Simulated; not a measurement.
# WSe: what a guessed cell relaxes into, part 3 of 4

The task: take a trial cell of WSe to zero force and stress.

DFT PBE, scalar-relativistic, plane waves, PAW.

**4. Full relaxation**

The end of the coarse run is made exact in the group found at a tolerance of 0.06 Å and reduced to its primitive cell.

Contents of input.yaml:

```yaml
crystal:
  lattice:
    - [0.0, 2.8403791523, 2.8403791523]
    - [2.8403791523, 0.0, 2.8403791523]
    - [2.8403791523, 2.8403791523, 0.0]
  atoms:
    - { symbol: W, position: [0.25, 0.25, 0.25], spin: 0.92 }
    - { symbol: Se, position: [0.0, 0.0, 0.0] }
basis:
  ecutwfc: 420
kpoints:
  mp_grid: { grid: [16, 16, 16] }
hamiltonian:
  xc: pbe
scf:
  occupations: { method: gaussian, width: 0.1 }
output:
  forces: true
  stress: true
  eigenvalues: true
  populations: true
magnetization:
  spin_polarized: true
relax:
  adjacent_minimum: "off"
  f_tol: 0.01
  max_steps: 80
  cell: { stress_tol: 0.05 }
```

On the command line:

```bash
$ dft run input.yaml --threads 1 --pin off --max-ram 2048MiB --backend cpu --events-out ev --progress --plain --runs-dir out
```

Log:

```text
Warning: RAYON_NUM_THREADS=1 ignored (pool sized by the plan → 1); use --threads N
Engine: dft, aarch64-unknown-linux-gnu
Pseudopotentials: kind: paw
Pseudopotential: W, paw, valence charge 14, recommended cutoff 420 eV (normal), W.paw
Pseudopotential: Se, paw, valence charge 16, recommended cutoff 420 eV (normal), Se.paw
Functional definition: PBE
  parameter kappa = 0.804
  parameter beta = 0.06672455060314922
  exchange = pbe_x(kappa = kappa, mu = beta*pi^2/3)
  correlation = pbe_c(beta = beta)
Crystal: 2 atoms, lattice volume = 45.831 Å³
Basis set: ecut = 420 eV, 893 PW (Γ), exchange–correlation on 54×54×54 points (8 copies of the dense FFT grid, shifted against one another)
Bands: 20, of which v1, the nominal top of the filled ones, is band 15 counted from 1 (14 counted from 0)
Symmetry: 24 space group operations
Space group: F-43m (ITA 216), of the structure as read, at distance tolerance 3.6e-5 Å
Magnetic group: BNS 216.74 (UNI 1576), of the structure as read, at distance tolerance 3.6e-5 Å
k-points: 145 of 4096 (time reversal used)
Non-local potential: W, projectors of the file, l = 0: 3, l = 1: 2, l = 2: 2, l = 3: 1
Non-local potential: Se, projectors of the file, l = 0: 2, l = 1: 2, l = 2: 3, l = 3: 1
PAW form: soft (Blöchl's): semilocal exchange-correlation on the pseudo side does not see the compensation charge
PAW one-centre angular grid: W, 590 points (default); XC on 64 Gauss nodes
PAW one-centre angular grid: Se, 590 points (default); XC on 64 Gauss nodes
Initial density: superposition of atomic densities (chi_scale 0.1, normalization cell)
Starting moments: Σ|m| = 0.92 μB on 1 of 2 sites
Initial wavefunctions: pseudopotential atomic-orbital guess
Functional: x = pbe(κ = 0.804, μ = 0.2195149727645171), c = pbe(β = 0.06672455060314922)
iter 1 solved again at ethr=1.15e-3 eV; its pass at ethr=3.10e-3 eV (dr2=3.44e-1 eV) is discarded
SCF iter   1: F=—  HF=-15851.682990 eV  |F-HF|=—  |Δ(HF+E_count)|=         —  Δρ=1.96e-2 (↑1.96e-2 ↓1.57e-2)  dr2=3.47e-1  dr2_m=1.96e-2  M=0.850 μB ∫|m|=0.881 μB  β_m=0.30  ethr=1.15e-3  ⟨swp⟩=1.0  Hψ=35064  notcnv=0
Mixer restart at iter 1: flushing history
preconditioner: auto → Kerker (q_TF=auto, 2.542 Å⁻¹)  [metal: Δε(μ)=0.003 eV  Ē_g=8.861 eV  σ=0.100 eV  W_gap=0.01  n_scr=14 (ndim 8)  ℏωp=19.0 eV  f_vac=0.000  D(μ)=3.14/eV (n_scr^D=26)]
spin=Collinear: Kerker preconditioning applied to the charge; magnetization (m = ρ↑ − ρ↓) channel mixes plain (no charge-response kernel on spin).
SCF iter   2: F=—  HF=-15851.737788 eV  |F-HF|=—  |Δ(HF+E_count)|=   5.48e-2  Δρ=1.52e-2 (↑1.52e-2 ↓1.22e-2)  dr2=2.08e-1  dr2_m=1.16e-2  M=0.857 μB ∫|m|=0.890 μB  β_m=0.65  ethr=1.15e-3  ⟨swp⟩=1.0  Hψ=5800  notcnv=0
SCF iter   3: F=—  HF=-15851.887219 eV  |F-HF|=—  |Δ(HF+E_count)|=         —  Δρ=7.30e-3 (↑7.30e-3 ↓3.51e-3)  dr2=2.88e-2  dr2_m=9.89e-3  M=1.070 μB ∫|m|=1.111 μB  β_m=0.65  ethr=6.95e-4  ⟨swp⟩=2.3  Hψ=8130  notcnv=0
Mixer restart at iter 3: flushing history
SCF iter   4: F=—  HF=-15851.885331 eV  |F-HF|=—  |Δ(HF+E_count)|=   1.89e-3  Δρ=4.84e-3 (↑4.84e-3 ↓2.86e-3)  dr2=9.40e-3  dr2_m=5.42e-3  M=1.156 μB ∫|m|=1.199 μB  β_m=0.81  ethr=9.59e-5  ⟨swp⟩=2.4  Hψ=10093  notcnv=0
SCF iter   5: F=—  HF=-15851.886646 eV  |F-HF|=—  |Δ(HF+E_count)|=   1.32e-3  Δρ=1.03e-3 (↑6.41e-4 ↓1.03e-3)  dr2=1.45e-3  dr2_m=1.14e-4  M=1.260 μB ∫|m|=1.313 μB  β_m=0.76  ethr=3.13e-5  ⟨swp⟩=2.2  Hψ=10780  notcnv=0  defer=50
SCF iter   6: F=—  HF=-15851.886582 eV  |F-HF|=—  |Δ(HF+E_count)|=   6.41e-5  Δρ=4.58e-4 (↑3.17e-4 ↓4.58e-4)  dr2=2.89e-4  dr2_m=1.32e-5  M=1.271 μB ∫|m|=1.326 μB  β_m=0.88  ethr=4.82e-6  ⟨swp⟩=2.0  Hψ=10412  notcnv=0  defer=58
SCF iter   7: F=—  HF=-15851.886715 eV  |F-HF|=—  |Δ(HF+E_count)|=   1.32e-4  Δρ=2.21e-4 (↑2.21e-4 ↓1.82e-4)  dr2=5.17e-5  dr2_m=1.06e-5  M=1.274 μB ∫|m|=1.330 μB  β_m=0.94  ethr=9.62e-7  ⟨swp⟩=2.7  Hψ=10025  notcnv=0  defer=57
SCF iter   8: F=—  HF=-15851.886769 eV  |F-HF|=—  |Δ(HF+E_count)|=   5.48e-5  Δρ=9.02e-5 (↑8.00e-5 ↓9.02e-5)  dr2=6.46e-6  dr2_m=2.26e-6  M=1.279 μB ∫|m|=1.335 μB  β_m=0.97  ethr=1.72e-7  ⟨swp⟩=2.0  Hψ=7603  notcnv=0  defer=64
SCF iter   9: F=—  HF=-15851.886774 eV  |F-HF|=—  |Δ(HF+E_count)|=   4.72e-6  Δρ=2.81e-5 (↑2.81e-5 ↓1.95e-5)  dr2=1.43e-6  dr2_m=2.79e-8  M=1.277 μB ∫|m|=1.334 μB  β_m=0.98  ethr=2.15e-8  ⟨swp⟩=2.0  Hψ=7433  notcnv=0  defer=66
SCF iter  10: F=—  HF=-15851.886775 eV  |F-HF|=—  |Δ(HF+E_count)|=   1.24e-6  Δρ=5.67e-6 (↑5.67e-6 ↓4.82e-6)  dr2=5.03e-8  dr2_m=2.05e-9  M=1.277 μB ∫|m|=1.334 μB  β_m=0.99  ethr=4.75e-9  ⟨swp⟩=2.0  Hψ=7546  notcnv=0  defer=66
SCF iter  11: F=-15851.886775 eV  HF=-15851.886775 eV  |F-HF|=1.26e-9  |Δ(HF+E_count)|=   2.90e-8  Δρ=1.13e-6 (↑1.02e-6 ↓1.13e-6)  dr2=2.18e-9  dr2_m=9.59e-11  M=1.277 μB ∫|m|=1.334 μB  ethr=1.68e-10  ⟨swp⟩=4.1  Hψ=20161  notcnv=0
SCF 1 converged in 11 iterations: F = -15851.886775 eV  dr2 = 2.18e-9
relax step   1: F+E_penalty+E_count = -15851.88677538 eV  Δ(F+E_penalty+E_count) = +0.000e0 eV  max|allowed force component| = 3.238e-17 eV/Å  Δτ_max = 0.0000 Å  P = -0.214 GPa  Ω = 45.831 Å³  (11 SCF iters, dr2 threshold 1.00e-7 eV, accepted)
Crystal: 2 atoms, lattice volume = 45.710 Å³
Initial density: handed on by an earlier stage of this run
Starting moments: Σ|m| = 0.92 μB on 1 of 2 sites; this step starts from the density that it was given
Initial wavefunctions: those handed on with the density
iter 1 solved again at ethr=2.64e-8 eV; its pass at ethr=3.10e-3 eV (dr2=7.91e-6 eV) is discarded
SCF iter   1: F=—  HF=-15851.886822 eV  |F-HF|=—  |Δ(HF+E_count)|=         —  Δρ=1.14e-4 (↑1.14e-4 ↓9.45e-5)  dr2=6.62e-6  dr2_m=3.25e-6  M=1.274 μB ∫|m|=1.330 μB  β_m=0.65  ethr=2.64e-8  ⟨swp⟩=2.0  Hψ=30364  notcnv=0
preconditioner: auto → none  [metal: Δε(μ)=0.003 eV  Ē_g=8.761 eV  σ=0.100 eV  W_gap=0.02  n_scr=8 (ndim 8)  ℏωp=19.0 eV  f_vac=0.016  D(μ)=2.16/eV (n_scr^D=14)]
SCF iter   2: F=—  HF=-15851.886830 eV  |F-HF|=—  |Δ(HF+E_count)|=   7.63e-6  Δρ=5.68e-5 (↑3.57e-5 ↓5.68e-5)  dr2=2.57e-6  dr2_m=5.55e-7  M=1.274 μB ∫|m|=1.330 μB  β_m=0.49  ethr=2.21e-8  ⟨swp⟩=2.0  Hψ=9772  notcnv=0
SCF iter   3: F=—  HF=-15851.886836 eV  |F-HF|=—  |Δ(HF+E_count)|=   6.52e-6  Δρ=3.42e-5 (↑2.79e-5 ↓3.42e-5)  dr2=3.26e-7  dr2_m=3.41e-7  M=1.274 μB ∫|m|=1.330 μB  β_m=0.66  ethr=8.57e-9  ⟨swp⟩=3.0  Hψ=10084  notcnv=0
SCF iter   4: F=—  HF=-15851.886841 eV  |F-HF|=—  |Δ(HF+E_count)|=   4.20e-6  Δρ=1.47e-5 (↑7.34e-6 ↓1.47e-5)  dr2=1.01e-7  dr2_m=4.35e-8  M=1.273 μB ∫|m|=1.329 μB  β_m=0.77  ethr=1.09e-9  ⟨swp⟩=2.9  Hψ=10887  notcnv=0
iter 5 did not close the SCF: its close was put off for a magnetic moment that had not settled (scf_convergence_deferred on its scf_iter line)
SCF iter   5: F=-15851.886842 eV  HF=-15851.886842 eV  |F-HF|=6.64e-9  |Δ(HF+E_count)|=   8.27e-7  Δρ=4.16e-6 (↑2.06e-6 ↓4.16e-6)  dr2=1.29e-8  dr2_m=2.56e-9  M=1.273 μB ∫|m|=1.329 μB  β_m=0.80  ethr=3.36e-10  ⟨swp⟩=2.5  Hψ=21851  notcnv=0
SCF iter   6: F=-15851.886842 eV  HF=-15851.886842 eV  |F-HF|=1.16e-9  |Δ(HF+E_count)|=   2.70e-9  Δρ=1.10e-6 (↑1.10e-6 ↓5.80e-7)  dr2=1.45e-9  dr2_m=1.44e-10  M=1.273 μB ∫|m|=1.329 μB  ethr=4.29e-11  ⟨swp⟩=2.0  Hψ=17439  notcnv=0
SCF 2 converged in 6 iterations: F = -15851.886842 eV  dr2 = 1.45e-9
relax step   2: F+E_penalty+E_count = -15851.88684152 eV  Δ(F+E_penalty+E_count) = -6.614e-5 eV  max|allowed force component| = 2.255e-17 eV/Å  Δτ_max = 0.0000 Å  P = +0.090 GPa  Ω = 45.710 Å³  energy of the carried Pulay correction = +1.929e-5 eV  (6 SCF iters, dr2 threshold 1.14e-7 eV, accepted)
Crystal: 2 atoms, lattice volume = 45.746 Å³
iter 1 solved again at ethr=2.34e-9 eV; its pass at ethr=3.10e-3 eV (dr2=7.02e-7 eV) is discarded
SCF iter   1: F=—  HF=-15851.886844 eV  |F-HF|=—  |Δ(HF+E_count)|=         —  Δρ=3.36e-5 (↑3.36e-5 ↓2.79e-5)  dr2=5.82e-7  dr2_m=2.81e-7  M=1.274 μB ∫|m|=1.330 μB  β_m=0.65  ethr=2.34e-9  ⟨swp⟩=2.0  Hψ=30352  notcnv=0
preconditioner: auto → none  [metal: Δε(μ)=0.004 eV  Ē_g=8.754 eV  σ=0.100 eV  W_gap=0.02  n_scr=8 (ndim 8)  ℏωp=19.0 eV  f_vac=0.016  D(μ)=2.16/eV (n_scr^D=14)]
SCF iter   2: F=—  HF=-15851.886845 eV  |F-HF|=—  |Δ(HF+E_count)|=   7.31e-7  Δρ=1.67e-5 (↑1.06e-5 ↓1.67e-5)  dr2=2.26e-7  dr2_m=4.81e-8  M=1.274 μB ∫|m|=1.330 μB  β_m=0.49  ethr=1.94e-9  ⟨swp⟩=2.2  Hψ=9517  notcnv=0
SCF iter   3: F=—  HF=-15851.886845 eV  |F-HF|=—  |Δ(HF+E_count)|=   5.98e-7  Δρ=9.98e-6 (↑8.15e-6 ↓9.98e-6)  dr2=2.87e-8  dr2_m=2.89e-8  M=1.274 μB ∫|m|=1.330 μB  β_m=0.65  ethr=7.54e-10  ⟨swp⟩=2.9  Hψ=10016  notcnv=0
SCF iter   4: F=—  HF=-15851.886846 eV  |F-HF|=—  |Δ(HF+E_count)|=   3.65e-7  Δρ=4.52e-6 (↑2.34e-6 ↓4.52e-6)  dr2=9.77e-9  dr2_m=4.19e-9  M=1.274 μB ∫|m|=1.330 μB  β_m=0.76  ethr=9.56e-11  ⟨swp⟩=3.0  Hψ=11048  notcnv=0
SCF iter   5: F=-15851.886846 eV  HF=-15851.886846 eV  |F-HF|=1.14e-9  |Δ(HF+E_count)|=   8.15e-8  Δρ=1.43e-6 (↑6.58e-7 ↓1.43e-6)  dr2=1.83e-9  dr2_m=2.64e-10  M=1.274 μB ∫|m|=1.330 μB  ethr=3.26e-11  ⟨swp⟩=1.8  Hψ=19862  notcnv=0
SCF 3 converged in 5 iterations: F = -15851.886846 eV  dr2 = 1.83e-9
relax step   3: F+E_penalty+E_count = -15851.88684576 eV  Δ(F+E_penalty+E_count) = -4.242e-6 eV  max|allowed force component| = 2.139e-17 eV/Å  Δτ_max = 0.0000 Å  P = -0.000 GPa  Ω = 45.746 Å³  energy of the carried Pulay correction = +1.358e-5 eV  (5 SCF iters, dr2 threshold 2.03e-8 eV, accepted)
Initial wavefunctions: pseudopotential atomic-orbital guess (no wavefunctions were taken with the density)
iter 1 solved again at ethr=3.45e-8 eV; its pass at ethr=3.10e-3 eV (dr2=1.03e-5 eV) is discarded
SCF iter   1: F=—  HF=-15851.886831 eV  |F-HF|=—  |Δ(HF+E_count)|=         —  Δρ=1.76e-6 (↑1.69e-6 ↓1.76e-6)  dr2=7.55e-10  dr2_m=2.81e-10  M=1.274 μB ∫|m|=1.330 μB  β_m=0.65  ethr=3.45e-8  ⟨swp⟩=3.2  Hψ=42576  notcnv=0
eigensolver tolerance schedule: the retry pair's looser diagonalisation over-reported the residual by 13698.21 of it (diagonalisation noise at 0.18 of the residual, at the tolerance the schedule requests for it); recorded, not acted on — ethr = c·dr2/N_el stays at c = 1.0e-1
preconditioner: auto → none  [metal: Δε(μ)=0.003 eV  Ē_g=8.755 eV  σ=0.100 eV  W_gap=0.02  n_scr=8 (ndim 8)  ℏωp=19.0 eV  f_vac=0.016  D(μ)=2.16/eV (n_scr^D=14)]
SCF iter   2: F=—  HF=-15851.886831 eV  |F-HF|=—  |Δ(HF+E_count)|=   2.88e-8  Δρ=8.98e-7 (↑6.26e-7 ↓8.98e-7)  dr2=2.48e-10  dr2_m=1.08e-10  M=1.274 μB ∫|m|=1.330 μB  β_m=0.53  ethr=2.52e-12  ⟨swp⟩=3.5  Hψ=13409  notcnv=0
SCF iter   3: F=—  HF=-15851.886831 eV  |F-HF|=—  |Δ(HF+E_count)|=  9.02e-10  Δρ=5.56e-7 (↑3.94e-7 ↓5.56e-7)  dr2=4.95e-11  dr2_m=6.62e-11  M=1.274 μB ∫|m|=1.330 μB  β_m=0.76  ethr=1.00e-12  ⟨swp⟩=3.0  Hψ=10017  notcnv=0
SCF iter   4: F=—  HF=-15851.886831 eV  |F-HF|=—  |Δ(HF+E_count)|=  5.49e-10  Δρ=1.37e-7 (↑1.08e-7 ↓1.37e-7)  dr2=3.93e-12  dr2_m=4.69e-12  M=1.274 μB ∫|m|=1.330 μB  β_m=0.88  ethr=1.00e-12  ⟨swp⟩=2.0  Hψ=7324  notcnv=0
SCF iter   5: F=-15851.886831 eV  HF=-15851.886831 eV  |F-HF|=3.64e-12  |Δ(HF+E_count)|=  1.46e-11  Δρ=4.29e-8 (↑4.29e-8 ↓4.15e-8)  dr2=6.19e-12  dr2_m=9.91e-15  M=1.274 μB ∫|m|=1.330 μB  ethr=1.00e-12  ⟨swp⟩=4.5  Hψ=23674  notcnv=0
SCF 4 converged in 5 iterations: F = -15851.886831 eV  dr2 = 6.19e-12
relax step   4: F+E_penalty+E_count = -15851.88683064 eV  Δ(F+E_penalty+E_count) = +1.512e-5 eV  max|allowed force component| = 3.065e-17 eV/Å  Δτ_max = 0.0000 Å  P = -0.000 GPa  Ω = 45.746 Å³  stress off target by 3.10e-4 GPa  SCF on the basis re-selected at this cell (its energy is not comparable with the rows above)  (5 SCF iters)
basis re-selected at this cell: Δ(F+E_penalty+E_count) = +1.512e-5 eV, ΔP = +0.000 GPa vs the last step (what re-selecting the basis moved, of the pressure what is left beyond the Pulay correction that the steps carried, after the strain that the cell walked since its last selection, with what the two solves' SCF thresholds leave and, on support functions, any second-order correction that the steps lacked; it is no measure of the basis error at this ecutwfc). This SCF's stress stands 3.10e-4 GPa from its target on what of the cell is left free (relax.cell.stress_tol is 5.00e-2 GPa) and its largest allowed force component is 3.06e-17 eV/Å (relax.f_tol is 1.00e-2 eV/Å): within both
SCF converged after 5 iterations
Magnetization: 1.2742 μB (15.6371 up, 14.3629 down)
Absolute magnetization: 1.3278 μB (∫|ρ↑−ρ↓|, with the PAW one-centre terms)
Spin contamination: 0.0095 ħ² per cell (⟨S²⟩ above its minimum at these occupations)
Per-site moments (μB) at R_I (Å): [(0.7889084675531104, 1.0140576728038866), (-0.006084423562317244, 1.0140576728038866)]
Free energy (F): -15851.886831 eV
Harris-Foulkes:  -15851.886831 eV  (|F-HF|=3.64e-12)
Internal energy: -15851.876031 eV  (E = F + TS)
E sigma→0 (E₀):  -15851.881431 eV
Entropy (-TS):   -0.010799 eV (-5.400 meV/atom)
Fermi energy:    12.423121 eV
--- Per-component energies (eV) ---
  E_band       = -558.553708
  E_kinetic    = 569.800622
  E_local      = -3510.383001  (includes V_loc(G=0)·N_el)
  E_nonlocal   = -590.198554
  E_hartree    = 1608.472669
  E_xc         = -369.281854
  E_vxc        = -334.695722  (∫ρ·V_xc dr)
  E_paw        = -10476.526960  (= ΣΔE_a)
  E_vpaw       = 89.978328  (= ΣTr[D̂ρ^β])
  E_aug_tail   = -0.000645  (compensation charges beyond the density's cutoff)
  E_ewald      = -3083.758307
  E_smearing   = -0.010799  (= −TS)
  E_closure    = 0.000000  (closes the sum)
  Σ components = -15851.886831   (vs F -15851.886831, Δ=0.00e0)
--- Forces (eV/Å), atoms counted from 1 ---
  atom   1  W      0.00000000    -0.00000000    -0.00000000
  atom   2  Se     0.00000000    -0.00000000     0.00000000
  max |Σ_I F_I| component: 1.05e-16 eV/Å
--- Stress (GPa, compression-positive) ---
       -0.000310       0.000000       0.000000
        0.000000      -0.000310      -0.000000
        0.000000      -0.000000      -0.000310
  P = ⅓ Tr σ = -0.0003 GPa (-0.003 kbar)
--- Band table (eV; the first three rows and the last of 290) ---
  k-point 0 ↑: bands = ["-61.7355", "-36.5618", "-36.5618", "-36.5618", "-36.5478", "-36.5478", "-26.1248", "-26.1248", "-26.1248", "-2.9156", "7.0781", "7.0781", "7.0781", "11.4338", "11.4338", "12.6765", "16.8468", "16.8468", "16.8468", "19.3536"]
  k-point 1 ↑: bands = ["-61.7355", "-36.5618", "-36.5618", "-36.5617", "-36.5478", "-36.5478", "-26.1266", "-26.1251", "-26.1251", "-2.8878", "7.0053", "7.0955", "7.0955", "11.4169", "11.4169", "12.8360", "16.6414", "16.8251", "16.8251", "19.1409"]
  k-point 2 ↑: bands = ["-61.7354", "-36.5617", "-36.5617", "-36.5614", "-36.5478", "-36.5478", "-26.1317", "-26.1259", "-26.1259", "-2.8080", "6.8194", "7.1439", "7.1439", "11.3796", "11.3796", "13.2662", "16.0609", "16.7202", "16.7202", "18.7245"]
  k-point 144 ↓: bands = ["-61.2836", "-36.5636", "-36.5634", "-36.5615", "-36.5525", "-36.5523", "-25.5542", "-25.5371", "-25.5304", "-1.8472", "6.7661", "6.9549", "8.3001", "10.8077", "12.0743", "13.2028", "13.9187", "15.2243", "19.6477", "19.7867"]
--- Relaxed structure (3 steps of the walk, 3 accepted, 1 SCFs on fresh bases) ---
  F+E_penalty+E_count = -15851.88683064 eV   max|allowed force component| = 3.065e-17 eV/Å   (the final SCF, on the basis selected at the relaxed cell)
  cell:  # Å, volume = 45.7461 Å³
    - [-1.2228892878949416e-33, 2.8386253108709303, 2.8386253108709303]
    - [2.8386253108709303, -3.821529024671691e-34, 2.8386253108709303]
    - [2.8386253108709303, 2.8386253108709303, -2.8279314782570522e-33]
  atoms:
    - { symbol: W, position: [0.25, 0.25, 0.25] }
    - { symbol: Se, position: [5.65044852910955e-35, -1.13008970582191e-34, -2.9382332351369657e-34] }
--- Löwdin populations: 2 sites ---
  site symbol       q [e]    m [muB]
     0      W     13.8177     1.2791
     1     Se     15.9636    -0.0424
  spilling = 0.007291 (of n_electrons = 30.000000)
```

It took 2 min on 1 thread of Arm Neoverse V1, shared host; peak memory 0.55 GiB.

Relaxation path:

```
step  E - E(step 1) (eV/cell)  largest force component (eV/Å)  pressure (GPa)  volume (Å³)
   1                   0.0000                          0.0000           -0.21        45.83
   2                  -0.0001                          0.0000            0.09        45.71
   3                  -0.0001                          0.0000            0.00        45.75
   4                  -0.0001                          0.0000            0.00        45.75
```

Step 1 is the start. Step 4 repeats the geometry before it on a plane-wave basis chosen anew for that cell, so its energy need not be comparable with the rows above.

Lengths and angles in the start's conventional setting:

|  | before | after | change |
| --- | --- | --- | --- |
| a (Å) | 5.681 | 5.677 | -0.1 % |
| b (Å) | 5.681 | 5.677 | -0.1 % |
| c (Å) | 5.681 | 5.677 | -0.1 % |
| volume (Å³/atom) | 22.92 | 22.87 | -0.2 % |
| shortest distance (Å) | 2.460 | 2.458 | -0.1 % |
| space group (0.01 Å) | F-43m | F-43m | same |

The run keeps the 24 symmetry operations of the start, so it could not have lowered the symmetry.

By site:

```tsv
atom	moment in the atom's sphere (μB)	Löwdin electrons
W1	0.79	13.82
Se2	-0.01	15.96
```

The Löwdin counts miss 0.22 of the 30 electrons, which the atomic orbitals do not span, so they are no charges.

(Part 3 of 4 ends here.)
